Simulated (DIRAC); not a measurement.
# BrCl (SMILES ClBr): PBE/dyall-v2z (DC, uncontracted yes)

Wanted: a point of an energy scan of BrCl. 

The results are computed with DIRAC 26.1 (patched).

### Step 1. The molecule

The species is BrCl (2 atoms), typed as a singlet with charge 0. As SMILES, `ClBr`.

Bond lengths: Cl1–Br2 2.164 Å.

### Step 2. A point of an energy scan at PBE/dyall-v2z (DC, uncontracted yes)

The input, BrCl.mol:

```
DIRAC
BrCl
dyall-v2z
C   2              A
       17.    1
Cl        0.00000000      0.00000000      0.00000000
LARGE BASIS dyall.v2z
       35.    1
Br        0.00000000      0.00000000      2.16399359
LARGE BASIS dyall.v2z
FINISH
```

The input, calc.inp:

```
! scan
**DIRAC
.TITLE
 PBE on BrCl
.WAVE FUNCTION
**HAMILTONIAN
.DFT
PBE
**INTEGRALS
*READIN
.UNCONTRACT
**GRID
.ULTRAFINE
**WAVE FUNCTION
.SCF
*END OF INPUT
```

The run is started by

```console
$ pam --inp=calc.inp --mol=BrCl.mol --noarch --mw=163 --aw=368
```

The log of the run:

```text
SCF - CYCLE
                                   -----------

* Convergence on norm of error vector (gradient).
  Desired convergence:1.000D-07
  Allowed convergence:1.000D-06

* ERGVAL - convergence in total energy
* FCKVAL - convergence in maximum change in total Fock matrix
* EVCVAL - convergence in error vector (gradient)
--------------------------------------------------------------------------------------------------------------------------------
           Energy               ERGVAL    FCKVAL    EVCVAL      Conv.acc    CPU          Integrals
--------------------------------------------------------------------------------------------------------------------------------
It.    1    -1650.021637361      0.00D+00  0.00D+00  0.00D+00               0.12436400s   Atom. scrpot
It.    2    -3068.002461567      1.42D+03 -3.13D+01  4.51D+00               2.22800000s   LL SL
It.    3    -3068.000862719     -1.60D-03  3.25D-01  6.91D-01   DIIS   2    1.94000000s   LL SL
It.    4    -3067.916732832     -8.41D-02 -4.94D-01  9.02D-01   DIIS   3    1.94100000s   LL SL
[... 9 lines of this table left out ...]
It.   14    -3068.079215754      1.11D-10 -4.82D-08  6.42D-09   DIIS   9    1.75400000s   LL SL
--------------------------------------------------------------------------------------------------------------------------------
* Convergence after   14 iterations.
      No 2-ints    :    0.12400000s
      LL SL        :    1.91615385s

                                   TOTAL ENERGY
                                   ------------

   Charge of molecule : 0

   Electronic energy                        :    -3213.5791347210020

   Other contributions to the total energy
   Nuclear repulsion energy                 :      145.4997102249642
   SS Coulombic correction                  :        0.0002087419540

   Sum of all contributions to the energy
   Total energy                             :    -3068.0792157540836

                                   Eigenvalues
                                   -----------

* Block   1 in E1 :  Omega =  1/2
  * Closed shell, f = 1.0000
   -489.2728086620  ( 2)      -101.0836179752  ( 2)       -63.6667561607  ( 2)       -57.3312038249  ( 2)       -55.5887709590  ( 2)
     -9.2720941906  ( 2)        -8.7533815547  ( 2)        -7.0699485186  ( 2)        -7.0114718479  ( 2)        -6.5515319002  ( 2)
     -6.3071762550  ( 2)        -2.4904548452  ( 2)        -2.4514086562  ( 2)        -0.8315428544  ( 2)        -0.7047289028  ( 2)
     -0.4160990584  ( 2)        -0.3408120654  ( 2)        -0.2587711575  ( 2)
  * Virtual eigenvalues, f = 0.0000
     -0.1657219637  ( 2)         0.3547330508  ( 2)         0.4074221375  ( 2)         0.4159201671  ( 2)         0.4452157801  ( 2)
      0.4855209063  ( 2)         0.5150151089  ( 2)         0.6134383877  ( 2)         0.6861348331  ( 2)         0.7780485248  ( 2)
      1.1830573621  ( 2)         3.5752215490  ( 2)         3.6008330841  ( 2)         3.7611924577  ( 2)         3.9925773083  ( 2)
[... 9 lines of this table left out ...]
  89968.8657032201  ( 2)    145991.9120802669  ( 2)    413300.2164197260  ( 2)

* Block   2 in E1 :  Omega =  3/2
  * Closed shell, f = 1.0000
    -55.5839523812  ( 2)        -7.0010208561  ( 2)        -6.2925527291  ( 2)        -2.4760778961  ( 2)        -2.4433804976  ( 2)
     -0.3345781317  ( 2)        -0.2497049963  ( 2)
  * Virtual eigenvalues, f = 0.0000
      0.4180237367  ( 2)         0.4947835635  ( 2)         0.5185890897  ( 2)         0.5201246009  ( 2)         0.6619596228  ( 2)
      0.7794475496  ( 2)         3.5545294323  ( 2)         3.5873710468  ( 2)         3.7751459361  ( 2)         5.4645433424  ( 2)
     14.1634798077  ( 2)        14.2317097433  ( 2)        17.1941697790  ( 2)        28.2642198545  ( 2)        46.8603680949  ( 2)
     47.0737981241  ( 2)        65.0938341990  ( 2)       106.3867511916  ( 2)       152.6060846819  ( 2)       153.4457960531  ( 2)
    244.1893963056  ( 2)       351.8198955892  ( 2)       566.0379754768  ( 2)       571.5850543835  ( 2)      1085.9099888744  ( 2)
   1124.7616330837  ( 2)      3741.3002483420  ( 2)     14131.6107649203  ( 2)

* Block   3 in E1 :  Omega =  5/2
  * Closed shell, f = 1.0000
     -2.4314141118  ( 2)
  * Virtual eigenvalues, f = 0.0000
      0.5216774539  ( 2)         0.6621975912  ( 2)         3.5726373456  ( 2)        14.2258213721  ( 2)        47.0695716640  ( 2)
    153.4419601041  ( 2)       571.5820347938  ( 2)

* Occupation in fermion symmetry E1
  * Inactive orbitals
      1/2  1/2  1/2  1/2  1/2  3/2  1/2  1/2  1/2  1/2  3/2  1/2  1/2  3/2  1/2  3/2  1/2  3/2
      5/2  1/2  1/2  1/2  1/2  3/2  1/2  3/2
  * Virtual orbitals
      1/2  1/2  1/2  1/2  3/2  1/2  1/2  3/2  1/2  3/2  3/2  5/2  1/2  3/2  5/2  1/2  1/2  3/2
      1/2  3/2  5/2  1/2  3/2  1/2  1/2  3/2  1/2  1/2  3/2  1/2  1/2  1/2  3/2  1/2  5/2  3/2
      1/2  1/2  3/2  1/2  1/2  3/2  1/2  3/2  1/2  5/2  3/2  1/2  1/2  1/2  1/2  3/2  1/2  1/2
      3/2  1/2  3/2  1/2  5/2  3/2  1/2  1/2  3/2  1/2  1/2  1/2  1/2  3/2  1/2  3/2  1/2  5/2
      3/2  1/2  1/2  1/2  3/2  1/2  1/2  3/2  1/2  1/2  1/2  1/2  1/2  3/2  1/2  1/2  1/2  1/2
      3/2  1/2  1/2  1/2  1/2  1/2  1/2  1/2

* Occupation of subblocks
                       E1 :   1/2  3/2  5/2
  closed shells (f=1.0000):   18    7    1
 virtual shells (f=0.0000):   63   28    7
tot.num. of pos.erg shells:   81   35    8

* HOMO - LUMO gap:

    E(LUMO) :    -0.16572196 au (symmetry E1 )
  - E(HOMO) :    -0.24970500 au (symmetry E1 )
  ------------------------------------------
    gap     :     0.08398303 au

* INFO: E(LUMO) - E(HOMO) small or negative.

 * Closing HDF5 checkpoint file
    - Checkpoint file contains all required data, can be used for restarts
    - Checkpoint file closed

*****************************************************
********** E N D   of   D I R A C  output  **********
*****************************************************

>>>> Total WALL time used in DIRAC: 25s
```

It took 26 s on 1 thread of Arm Neoverse V1, shared host; peak memory 0.073 GiB.

### Step 3. Summary of results

At PBE/dyall-v2z (DC, uncontracted yes):

| quantity | value |
| --- | --- |
| total energy | -3068.07922 Eh |
| HOMO energy | -6.79 eV |
| LUMO energy | -4.51 eV |
| HOMO–LUMO gap | 2.29 eV |
